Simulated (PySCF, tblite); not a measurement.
# C₄H₄BClO₂S: Lewis adducts, NMR shifts, part 2 of 3

tblite 0.8.0 and PySCF 2.14.0. Atoms count from 0. Earlier steps stand in the parts before.

### 11 Single point (C₄H₄BClO₂S): wB97X-D3(BJ)/ma-def2-SVP in dichloromethane

Geometry: PBE0-D3(BJ)/ma-def2-SVP.

The job: settings as JSON, then the geometry in Å.

```
{"job": {"kind": "sp", "xc": "wB97X", "basis": "ma-def2-SVP", "d3": "d3bj", "grid": 2, "solvent": "dichloromethane"}, "charge": 0, "multiplicity": 1}
O     -2.350695     0.614368    -0.748613
B     -1.665200    -0.151127     0.152602
O     -2.249122    -0.960115     1.087230
C     -0.115308    -0.094727     0.107978
C      0.688525     0.642177    -0.737664
C      2.077138     0.466228    -0.515495
C      2.307344    -0.415186     0.512409
Cl     3.836327    -0.912935     1.108473
S      0.853235    -1.024740     1.200252
H     -3.308930     0.568963    -0.706559
H     -3.208930    -0.985197     1.099243
H      0.273033     1.297246    -1.505641
H      2.874133     0.956080    -1.074914
```

Output:

```text
final grid: 123440 points
cycle   1  E = -1188.2866402303  dE = -1.374e-03  |g| = 1.888e-02  |ddm| = 6.453e-01
cycle   2  E = -1188.2867538301  dE = -1.136e-04  |g| = 1.199e-02  |ddm| = 1.579e-01
cycle   3  E = -1188.2867869420  dE = -3.311e-05  |g| = 3.760e-03  |ddm| = 3.081e-02
cycle   4  E = -1188.2867933751  dE = -6.433e-06  |g| = 1.097e-03  |ddm| = 2.490e-02
cycle   5  E = -1188.2867941200  dE = -7.449e-07  |g| = 3.370e-04  |ddm| = 7.774e-03
cycle   6  E = -1188.2867941980  dE = -7.803e-08  |g| = 1.757e-04  |ddm| = 1.533e-03
cycle   7  E = -1188.2867942257  dE = -2.769e-08  |g| = 6.495e-05  |ddm| = 1.141e-03
cycle   8  E = -1188.2867942295  dE = -3.749e-09  |g| = 2.590e-05  |ddm| = 3.770e-04
converged SCF energy = -1188.2867942295
```

It took 8.6 s on 1 thread of Intel Xeon 6975P-C, shared host; peak memory 1.1 GiB.

### 12 Relaxing the molecule with GFN2-xTB

This step treats C4H4BBrClO2S−, `O[B-](O)(Br)c1ccc(Cl)s1`.

The job: settings as JSON, then the geometry in Å.

```
{"job": {"kind": "relax", "xc": "GFN2-xTB", "basis": "xTB"}, "charge": -1, "multiplicity": 1}
O     -2.334500     0.608300    -0.753900
B     -1.675900    -0.142500     0.129600
O     -2.231700    -0.967700     1.090400
C     -0.117800    -0.080100     0.087400
C      0.685300     0.638300    -0.726300
C      2.066100     0.464500    -0.524300
C      2.307800    -0.409400     0.501400
Cl     3.847800    -0.903900     1.113500
S      0.862200    -1.031600     1.199000
H     -3.318300     0.566300    -0.701300
H     -3.215800    -0.989200     1.092400
H      0.264600     1.290500    -1.505800
H      2.863000     0.958400    -1.058300
Br    -1.754900     1.412000     1.603000
```

Output:

```text
step      E/eV     max force
  0    -874.50180    4.714
  1    -875.22037    2.912
  2    -875.74552    1.303
  3    -875.90612    1.230
  4    -875.96967    0.904
  5    -876.00550    0.334
  6    -876.01244    0.252
  7    -876.01510    0.168
  8    -876.01806    0.153
  9    -876.02058    0.132
 10    -876.02291    0.127
 11    -876.02457    0.111
 12    -876.02611    0.100
 13    -876.02781    0.111
 14    -876.02958    0.143
 15    -876.03100    0.114
 16    -876.03203    0.091
 17    -876.03304    0.089
 18    -876.03446    0.143
 19    -876.03638    0.179
 20    -876.03841    0.152
 21    -876.04016    0.153
 22    -876.04163    0.126
 23    -876.04303    0.137
 24    -876.04458    0.143
 25    -876.04629    0.119
 26    -876.04805    0.126
 27    -876.04973    0.113
 28    -876.05093    0.089
 29    -876.05147    0.047
 30    -876.05168    0.030
 31    -876.05182    0.028
 32    -876.05199    0.043
 33    -876.05215    0.041
 34    -876.05229    0.029
 35    -876.05239    0.028
 36    -876.05249    0.026
 37    -876.05259    0.029
 38    -876.05271    0.030
 39    -876.05286    0.036
 40    -876.05306    0.036
 41    -876.05327    0.043
 42    -876.05343    0.035
 43    -876.05351    0.024
 44    -876.05357    0.022
 45    -876.05365    0.029
 46    -876.05375    0.038
 47    -876.05387    0.037
 48    -876.05399    0.041
 49    -876.05410    0.034
 50    -876.05419    0.024
 51    -876.05427    0.026
 52    -876.05435    0.024
 53    -876.05442    0.023
 54    -876.05450    0.024
 55    -876.05460    0.029
 56    -876.05474    0.041
 57    -876.05494    0.044
 58    -876.05518    0.036
 59    -876.05540    0.039
 60    -876.05560    0.046
 61    -876.05584    0.054
 62    -876.05613    0.054
 63    -876.05651    0.060
 64    -876.05695    0.065
 65    -876.05732    0.053
 66    -876.05756    0.042
 67    -876.05781    0.045
 68    -876.05817    0.052
 69    -876.05868    0.076
 70    -876.05901    0.090
 71    -876.05942    0.053
 72    -876.05964    0.036
 73    -876.05983    0.039
 74    -876.05994    0.037
 75    -876.06013    0.030
 76    -876.06020    0.023
 77    -876.06027    0.024
 78    -876.06033    0.024
 79    -876.06039    0.021
 80    -876.06045    0.021
 81    -876.06053    0.023
 82    -876.06066    0.042
 83    -876.06083    0.039
 84    -876.06105    0.071
 85    -876.06125    0.050
 86    -876.06146    0.032
 87    -876.06158    0.030
 88    -876.06168    0.028
 89    -876.06176    0.026
 90    -876.06182    0.024
 91    -876.06190    0.026
 92    -876.06200    0.028
 93    -876.06210    0.033
 94    -876.06218    0.034
 95    -876.06225    0.019
 96    -876.06228    0.012
 97    -876.06230    0.013
 98    -876.06233    0.013
 99    -876.06236    0.014
100    -876.06239    0.014
101    -876.06242    0.013
102    -876.06244    0.013
103    -876.06245    0.010
104    -876.06247    0.012
105    -876.06250    0.013
106    -876.06252    0.014
107    -876.06254    0.014
108    -876.06256    0.013
109    -876.06259    0.013
110    -876.06265    0.015
111    -876.06271    0.019
112    -876.06276    0.020
113    -876.06278    0.029
114    -876.06283    0.020
115    -876.06286    0.018
116    -876.06289    0.016
117    -876.06293    0.020
118    -876.06297    0.020
119    -876.06300    0.015
120    -876.06303    0.013
121    -876.06304    0.008
```

Relaxation path: (not every step is listed)

```csv
step,energy from step 0 (eV),largest force (eV/Å)
0,0.0000,4.7136
1,-0.7186,2.9124
2,-1.2437,1.3031
3,-1.4043,1.2305
4,-1.4679,0.9035
5,-1.5037,0.3342
6,-1.5106,0.2515
7,-1.5133,0.1685
8,-1.5163,0.1527
18,-1.5327,0.1433
28,-1.5491,0.0894
38,-1.5509,0.0302
48,-1.5522,0.0407
58,-1.5534,0.0362
68,-1.5564,0.0517
78,-1.5585,0.0244
88,-1.5599,0.0276
98,-1.5605,0.0135
108,-1.5608,0.0134
116,-1.5611,0.0157
117,-1.5611,0.0202
118,-1.5612,0.0202
119,-1.5612,0.0154
120,-1.5612,0.0132
121,-1.5612,0.0078
```

Close pairs (by a distance rule), those that changed most:

```csv
bond,before (Å),after (Å),change (Å)
O0–B1,1.333,1.425,+0.092
B1–Br13,2.143,2.215,+0.072
B1–C3,1.560,1.601,+0.041
B1–O2,1.383,1.422,+0.038
O0–H9,0.986,0.958,-0.028
O2–H10,0.984,0.957,-0.027
C3–S8,1.761,1.735,-0.026
C4–H11,1.100,1.076,-0.024
```

The end geometry stands in the next job.

### 13 Harmonic vibrations with GFN2-xTB

The job: settings as JSON, then the geometry in Å.

```
{"job": {"kind": "ir", "xc": "GFN2-xTB", "basis": "xTB"}, "charge": -1, "multiplicity": 1}
O     -2.313067    -0.062762    -0.966079
B     -1.694428     0.049100     0.313292
O     -2.147960    -0.812278     1.349192
C     -0.098589     0.023389     0.185153
C      0.743903     0.911143    -0.410399
C      2.110073     0.552261    -0.373541
C      2.288524    -0.632642     0.264140
Cl     3.789354    -1.424487     0.530422
S      0.795897    -1.318760     0.824573
H     -3.269053    -0.071066    -0.909477
H     -3.102062    -0.868061     1.398416
H      0.389382     1.821545    -0.861044
H      2.909066     1.140009    -0.791171
Br    -2.153194     2.106611     0.993332
```

Output:

```text
mode    cm-1     km/mol
  1      10.9      1.50
  2      58.6      1.24
  3      77.6      0.78
  4     127.5      2.27
  5     183.8      3.12
  6     199.8     13.03
  7     225.6      2.88
  8     238.1      5.53
  9     277.7     12.57
 10     279.9     13.73
 11     349.9     14.01
 12     377.0    114.31
 13     417.8     20.30
 14     448.5     37.76
 15     505.4    157.34
 16     557.5     13.35
 17     571.7     80.73
 18     662.7      9.12
 19     713.7     10.28
 20     792.1     11.37
 21     824.1    177.17
 22     834.3      5.92
 23     923.3     67.30
 24     957.1    105.88
 25     983.8     57.96
 26     998.2    329.86
 27    1088.3      7.98
 28    1169.6     61.17
 29    1184.6     93.76
 30    1315.5      4.38
 31    1460.9     10.73
 32    1553.4      3.42
 33    3110.2     33.78
 34    3127.1     27.52
 35    3624.2      4.41
 36    3634.9      4.40
ZPE 202.558  H(298)-E 235.599  G(298)-E 101.037 kJ/mol  S 451.32 J/(mol K)
```

The strongest bands and the atoms that carry them (share of the mass-weighted mode):

```csv
cm⁻¹,km/mol,atoms
377,114.3,"H10 28 %, H9 22 %, O2 16 %, S8 14 %"
505,157.3,"B1 35 %, O2 17 %, O0 12 %"
572,80.7,"C3 35 %, B1 31 %"
824,177.2,"O0 26 %, B1 25 %, O2 20 %, C3 11 %"
923,67.3,"C6 55 %, C3 12 %"
957,105.9,"H10 49 %, H9 38 %"
998,329.9,"B1 67 %, O2 13 %, O0 12 %"
1185,93.8,"H11 26 %, H12 25 %, B1 18 %"
```

### 14 Relaxing the molecule at PBE0-D3(BJ)/ma-def2-SVP

This step treats C4H4BBrClO2S−, `O[B-](O)(Br)c1ccc(Cl)s1`.

The job, as its differences from that of step 13:

```diff
@@ -1,2 +1,2 @@
-{"job": {"kind": "ir", "xc": "GFN2-xTB", "basis": "xTB"}, "charge": -1, "multiplicity": 1}
+{"job": {"xc": "PBE0", "basis": "ma-def2-SVP", "d3": "d3bj", "grid": 1, "kind": "geom"}, "charge": -1, "multiplicity": 1}
 O     -2.313067    -0.062762    -0.966079
```

Output:

```text
step   0  E = -3761.14172021  max force = 0.010726
step   1  E = -3761.14540265  max force = 0.002417
step   2  E = -3761.14664599  max force = 0.002488
step   3  E = -3761.14810105  max force = 0.002004
step   4  E = -3761.14913426  max force = 0.007298
step   5  E = -3761.14973379  max force = 0.003022
step   6  E = -3761.15030555  max force = 0.003629
step   7  E = -3761.15077432  max force = 0.003370
step   8  E = -3761.15110533  max force = 0.001386
step   9  E = -3761.15179832  max force = 0.004364
step  10  E = -3761.15412658  max force = 0.014536
step  11  E = -3761.15492024  max force = 0.025537
step  12  E = -3761.09898887  max force = 0.091195
step  13  E = -3761.15289225  max force = 0.043080
step  14  E = -3761.16148067  max force = 0.014783
step  15  E = -3761.16739764  max force = 0.008675
step  16  E = -3761.16941155  max force = 0.016537
step  17  E = -3761.17019409  max force = 0.012881
step  18  E = -3761.16973555  max force = 0.016237
step  19  E = -3761.17167106  max force = 0.003525
step  20  E = -3761.17166932  max force = 0.010056
step  21  E = -3761.17201117  max force = 0.001632
step  22  E = -3761.17206918  max force = 0.000910
step  23  E = -3761.17217215  max force = 0.001917
step  24  E = -3761.17222561  max force = 0.001223
step  25  E = -3761.17223942  max force = 0.000340
optimisation converged
```

Wall time 9 min (1 thread of Intel Xeon 6975P-C, shared host); peak memory 1.3 GiB.

The steps of the relaxation: (the energy doesn't fall at every step)

```csv
step,energy from step 0 (eV),largest force component (eV/Å)
0,0.0000,0.5516
1,-0.1002,0.1243
2,-0.1340,0.1279
3,-0.1736,0.1030
4,-0.2017,0.3753
5,-0.2181,0.1554
6,-0.2336,0.1866
7,-0.2464,0.1733
8,-0.2554,0.0713
9,-0.2742,0.2244
10,-0.3376,0.7475
11,-0.3592,1.3132
12,1.1628,4.6894
13,-0.3040,2.2153
14,-0.5377,0.7602
15,-0.6987,0.4461
16,-0.7535,0.8504
17,-0.7748,0.6624
18,-0.7623,0.8349
19,-0.8150,0.1813
20,-0.8150,0.5171
21,-0.8243,0.0839
22,-0.8258,0.0468
23,-0.8286,0.0986
24,-0.8301,0.0629
25,-0.8305,0.0175
```

Distances of close pairs at the start and the end, largest changes first:

```csv
bond,before (Å),after (Å),change (Å)
B1–Br13,2.215,4.055,+1.840
O0–B1,1.425,1.341,-0.085
O0–H9,0.958,0.999,+0.042
B1–O2,1.422,1.383,-0.038
B1–C3,1.601,1.566,-0.035
C4–H11,1.076,1.099,+0.023
C3–C4,1.361,1.378,+0.017
C6–S8,1.736,1.721,-0.015
```

The next job starts from the end point, and lists it.

```csv
at the end point,value
"rotational constants (GHz, main isotopes)","1.060, 0.275, 0.218"
```

### 15 Single point (C₄H₄BBrClO₂S−, OB(O)c1ccc(Cl)s1.[Br-]): wB97X-D3(BJ)/ma-def2-SVP

Geometry: PBE0-D3(BJ)/ma-def2-SVP.

The job: settings as JSON, then the geometry in Å.

```
{"job": {"kind": "sp", "xc": "wB97X", "basis": "ma-def2-SVP", "d3": "d3bj", "grid": 2}, "charge": -1, "multiplicity": 1}
O     -2.554752     0.541636    -0.630781
B     -1.821248    -0.330202     0.076358
O     -2.463250    -1.420418     0.635125
C     -0.279301    -0.242524     0.333829
C      0.630684     0.712921    -0.065178
C      1.963220     0.449747     0.352985
C      2.043232    -0.715708     1.070528
Cl     3.468809    -1.402766     1.761780
S      0.517513    -1.493234     1.242141
H     -2.126430     1.342631    -1.047375
H     -3.398546    -1.380169     0.410376
H      0.325769     1.589544    -0.653261
H      2.821771     1.086356     0.136438
Br    -1.300260     3.121605    -1.986775
```

Output:

```text
coarse grid: 66112 points
cycle   1  E = -3761.9632293983  dE =  6.613e-01  |g| = 8.966e-01  |ddm| = 6.882e+00
cycle   2  E = -3761.9955020747  dE = -3.227e-02  |g| = 9.286e-01  |ddm| = 4.447e+00
cycle   3  E = -3762.1610625188  dE = -1.656e-01  |g| = 7.192e-02  |ddm| = 1.642e+00
cycle   4  E = -3762.1626232858  dE = -1.561e-03  |g| = 4.424e-02  |ddm| = 3.969e-01
cycle   5  E = -3762.1630821428  dE = -4.589e-04  |g| = 1.372e-02  |ddm| = 2.554e-01
cycle   6  E = -3762.1631452475  dE = -6.310e-05  |g| = 5.054e-03  |ddm| = 8.685e-02
cycle   7  E = -3762.1631529217  dE = -7.674e-06  |g| = 1.530e-03  |ddm| = 1.971e-02
final grid: 136512 points
cycle   8  E = -3762.1630810808  dE = -1.922e-06  |g| = 1.021e-03  |ddm| = 9.798e-03
cycle   9  E = -3762.1630815567  dE = -4.759e-07  |g| = 8.689e-04  |ddm| = 4.100e-03
cycle  10  E = -3762.1630817425  dE = -1.858e-07  |g| = 2.605e-04  |ddm| = 1.352e-03
cycle  11  E = -3762.1630818328  dE = -9.037e-08  |g| = 1.412e-04  |ddm| = 2.032e-03
cycle  12  E = -3762.1630818417  dE = -8.807e-09  |g| = 2.163e-05  |ddm| = 6.897e-04
converged SCF energy = -3762.1630818417
```

Run time: 18 s. Hardware: 1 thread of Intel Xeon 6975P-C, shared host; peak memory 1.3 GiB.

### 16 Single point (C4H4BBrClO2S−, OB(O)c1ccc(Cl)s1.[Br-]): wB97X-D3(BJ)/ma-def2-SVP in dichloromethane

Geometry: PBE0-D3(BJ)/ma-def2-SVP.

The job, as its differences from that of step 15:

```diff
@@ -1,2 +1,2 @@
-{"job": {"kind": "sp", "xc": "wB97X", "basis": "ma-def2-SVP", "d3": "d3bj", "grid": 2}, "charge": -1, "multiplicity": 1}
+{"job": {"kind": "sp", "xc": "wB97X", "basis": "ma-def2-SVP", "d3": "d3bj", "grid": 2, "solvent": "dichloromethane"}, "charge": -1, "multiplicity": 1}
 O     -2.554752     0.541636    -0.630781
```

Output:

```text
final grid: 136512 points
cycle   1  E = -3762.2388116935  dE = -2.273e-03  |g| = 2.404e-02  |ddm| = 1.432e+00
cycle   2  E = -3762.2390237847  dE = -2.121e-04  |g| = 1.550e-02  |ddm| = 3.511e-01
cycle   3  E = -3762.2390920411  dE = -6.826e-05  |g| = 5.634e-03  |ddm| = 6.310e-02
cycle   4  E = -3762.2391068221  dE = -1.478e-05  |g| = 2.004e-03  |ddm| = 6.087e-02
cycle   5  E = -3762.2391084732  dE = -1.651e-06  |g| = 6.437e-04  |ddm| = 1.414e-02
cycle   6  E = -3762.2391086788  dE = -2.056e-07  |g| = 1.533e-04  |ddm| = 3.598e-03
cycle   7  E = -3762.2391086994  dE = -2.066e-08  |g| = 8.305e-05  |ddm| = 1.408e-03
cycle   8  E = -3762.2391087022  dE = -2.818e-09  |g| = 2.249e-05  |ddm| = 3.718e-04
converged SCF energy = -3762.2391087022
```

It took 15 s on 1 thread of Intel Xeon 6975P-C, shared host; peak memory 1.4 GiB.

### 17 Lewis adducts: wB97X-D3(BJ)/ma-def2-SVP

This step combines the energies above: geometries from PBE0-D3(BJ)/ma-def2-SVP, zero-point and thermal terms from GFN2-xTB.

The job: settings as JSON, then the geometry in Å.

```
{"job": {"kind": "la", "atoms": [1], "partners": ["H-", "F-", "Br-"], "geom": {"xc": "PBE0", "basis": "ma-def2-SVP", "d3": "d3bj", "grid": 1}, "level": {"xc": "wB97X", "basis": "ma-def2-SVP", "d3": "d3bj", "solvents": ["dichloromethane"]}}, "charge": 0, "multiplicity": 1}
O     -2.350695     0.614368    -0.748613
B     -1.665200    -0.151127     0.152602
O     -2.249122    -0.960115     1.087230
C     -0.115308    -0.094727     0.107978
C      0.688525     0.642177    -0.737664
C      2.077138     0.466228    -0.515495
C      2.307344    -0.415186     0.512409
Cl     3.836327    -0.912935     1.108473
S      0.853235    -1.024740     1.200252
H     -3.308930     0.568963    -0.706559
H     -3.208930    -0.985197     1.099243
H      0.273033     1.297246    -1.505641
H      2.874133     0.956080    -1.074914
```

Output (the driver's rows laid out field by field):

```text
Lewis adducts, wB97X-D3(BJ)/ma-def2-SVP // PBE0-D3(BJ)/ma-def2-SVP

row 1
  formula                 C4H5BClO2S
  charge                  -1
  multiplicity            1
  smiles                  O[BH-](O)c1ccc(Cl)s1
  kept                    yes
  pieces                  1
  point_group             C1
  partner                 H-
  start_atom              1
  bound_to                1 B 1.253
  nearest                 1 B 1.253
  parent_bonds_kept       yes
  electronic              226.01
  enthalpy                213.1
  free_energy             185.77
  solution                dichloromethane 87.62
  partner_charge          -0.116

row 2
  formula                 C4H4BClFO2S
  charge                  -1
  multiplicity            1
  smiles                  O[B-](O)(F)c1ccc(Cl)s1
  kept                    yes
  pieces                  1
  point_group             C1
  partner                 F-
  start_atom              1
  bound_to                1 B 1.458
  nearest                 1 B 1.458
  parent_bonds_kept       yes
  electronic              254.83
  enthalpy                256.26
  free_energy             227.08
  solution                dichloromethane 91.9
  partner_charge          -0.493

row 3
  formula                 C4H4BBrClO2S
  charge                  -1
  multiplicity            1
  smiles                  OB(O)c1ccc(Cl)s1.[Br-]
  kept                    no
  pieces                  2
  point_group             C1
  partner                 Br-
  start_atom              1
  nearest                 9 H 2.175
  parent_bonds_kept       yes
  faults                  thermal_terms_from_another_structure
  electronic              116.18
  enthalpy                118.71
  free_energy             88.41
  solution                dichloromethane 32.76
  partner_charge          -0.842
```

Wall time 19 min (1 thread of Intel Xeon 6975P-C, shared host).

Some single points behind these values are not shown above.

Energy given off on binding (kJ/mol, gas phase, 298 K for the thermal columns):

```csv
partner,nearest atom,electronic,enthalpy,free energy
H-,"B1, 1.25 Å",226.0,213.1,185.8
F-,"B1, 1.46 Å",254.8,256.3,227.1
Br-,"H9, 2.17 Å",116.2,118.7,88.4
```

Enthalpies in a continuum (kJ/mol, same sign): dichloromethane: H- 87.6, F- 91.9, Br- 32.8.

The driver flags rows whose values are rough: thermal terms taken from another structure (Br-).

### 18 NMR shifts: GIAO PBE0/pcSseg-1

The job, as its differences from that of step 17:

```diff
@@ -1,2 +1,2 @@
-{"job": {"kind": "la", "atoms": [1], "partners": ["H-", "F-", "Br-"], "geom": {"xc": "PBE0", "basis": "ma-def2-SVP", "d3": "d3bj", "grid": 1}, "level": {"xc": "wB97X", "basis": "ma-def2-SVP", "d3": "d3bj", "solvents": ["dichloromethane"]}}, "charge": 0, "multiplicity": 1}
+{"job": {"kind": "nmr", "xc": "PBE0", "basis": "pcSseg-1", "pop": false}, "charge": 0, "multiplicity": 1}
 O     -2.350695     0.614368    -0.748613
```

With the program's defaults for keys left out, this is: GIAO PBE0/pcSseg-1 NMR shielding, non-relativistic, gas phase.

Output:

```text
coarse grid: 13336 points
cycle   1  E = -1187.6698107682  dE =  1.679e+00  |g| = 9.006e-01  |ddm| = 3.807e+00
cycle   2  E = -1187.4907777120  dE =  1.790e-01  |g| = 1.307e+00  |ddm| = 1.488e+00
cycle   3  E = -1187.8159728480  dE = -3.252e-01  |g| = 1.654e-01  |ddm| = 1.053e+00
cycle   4  E = -1187.8219677001  dE = -5.995e-03  |g| = 8.084e-02  |ddm| = 2.370e-01
cycle   5  E = -1187.8235224817  dE = -1.555e-03  |g| = 1.431e-02  |ddm| = 7.817e-02
cycle   6  E = -1187.8235605383  dE = -3.806e-05  |g| = 6.981e-03  |ddm| = 2.216e-02
cycle   7  E = -1187.8235726584  dE = -1.212e-05  |g| = 1.747e-03  |ddm| = 8.165e-03
cycle   8  E = -1187.8235733922  dE = -7.338e-07  |g| = 4.145e-04  |ddm| = 2.021e-03
final grid: 123440 points
cycle   9  E = -1187.8957032074  dE = -2.800e-05  |g| = 1.035e-02  |ddm| = 2.789e-02
cycle  10  E = -1187.8956663776  dE =  3.683e-05  |g| = 1.576e-02  |ddm| = 2.485e-02
cycle  11  E = -1187.8957270484  dE = -6.067e-05  |g| = 1.497e-03  |ddm| = 1.751e-02
cycle  12  E = -1187.8957275598  dE = -5.114e-07  |g| = 6.199e-04  |ddm| = 2.305e-03
cycle  13  E = -1187.8957276493  dE = -8.947e-08  |g| = 9.355e-05  |ddm| = 5.494e-04
cycle  14  E = -1187.8957276507  dE = -1.383e-09  |g| = 5.803e-05  |ddm| = 1.603e-04
cycle  15  E = -1187.8957276516  dE = -8.622e-10  |g| = 1.607e-05  |ddm| = 6.823e-05
converged SCF energy = -1187.8957276516

GIAO shielding tensors (ppm)
atom      isotropic    diamagn.    paramagn.     s11        s22        s33       span
  0 O      224.975     386.093    -161.118    142.358    265.745    266.821    124.464
  1 B       77.014     193.638    -116.624     65.125     75.631     90.286     25.161
  2 O      221.800     385.193    -163.393    143.229    258.880    263.290    120.061
  3 C       45.474     259.280    -213.806    -25.433     26.627    135.228    160.661
  4 C       41.902     250.629    -208.727    -47.563     25.419    147.850    195.413
  5 C       52.168     251.233    -199.066    -24.135     45.817    134.823    158.958
  6 C       31.748     262.318    -230.570    -53.818     56.027     93.033    146.852
  7 Cl     740.627    1144.475    -403.847    492.665    751.499    977.718    485.052
  8 S      227.168    1056.025    -828.858     71.575    250.093    359.835    288.261
  9 H       28.272      29.698      -1.426     22.131     23.878     38.806     16.675
 10 H       28.259      29.386      -1.127     21.937     23.796     39.044     17.107
 11 H       23.627      30.926      -7.299     20.098     23.951     26.833      6.735
 12 H       24.281      30.139      -5.858     20.789     23.869     28.185      7.395
```

It took 17 s on 1 thread of Intel Xeon 6975P-C, shared host; peak memory 1 GiB.

No reference compound was run at this level, so shieldings alone are listed. Atoms listed in one row are averaged.

```csv
atoms,environment,σ (ppm)
C6,aromatic carbon bearing chlorine,31.7
C4,aromatic CH,41.9
C3,substituted aromatic carbon next to the ring sulfur,45.5
C5,aromatic CH,52.2
H11,hydrogen on an aromatic CH,23.63
H12,hydrogen on an aromatic CH,24.28
"H9, H10",hydrogen on an oxygen bonded to B,28.27
"O0, O2","oxygen bonded to B, H",223.4
B1,"boron bonded to C, 2 O",77.0
Cl7,chlorine bonded to C,741
S8,aromatic ring sulfur,227
```

Ring of atoms C3, C4, C5, C6, S8: NICS(0) -11.9, NICS(1) -10.6, NICS(1)zz -24.0 ppm (means of both faces).

(Continued in part 3 of 3.)
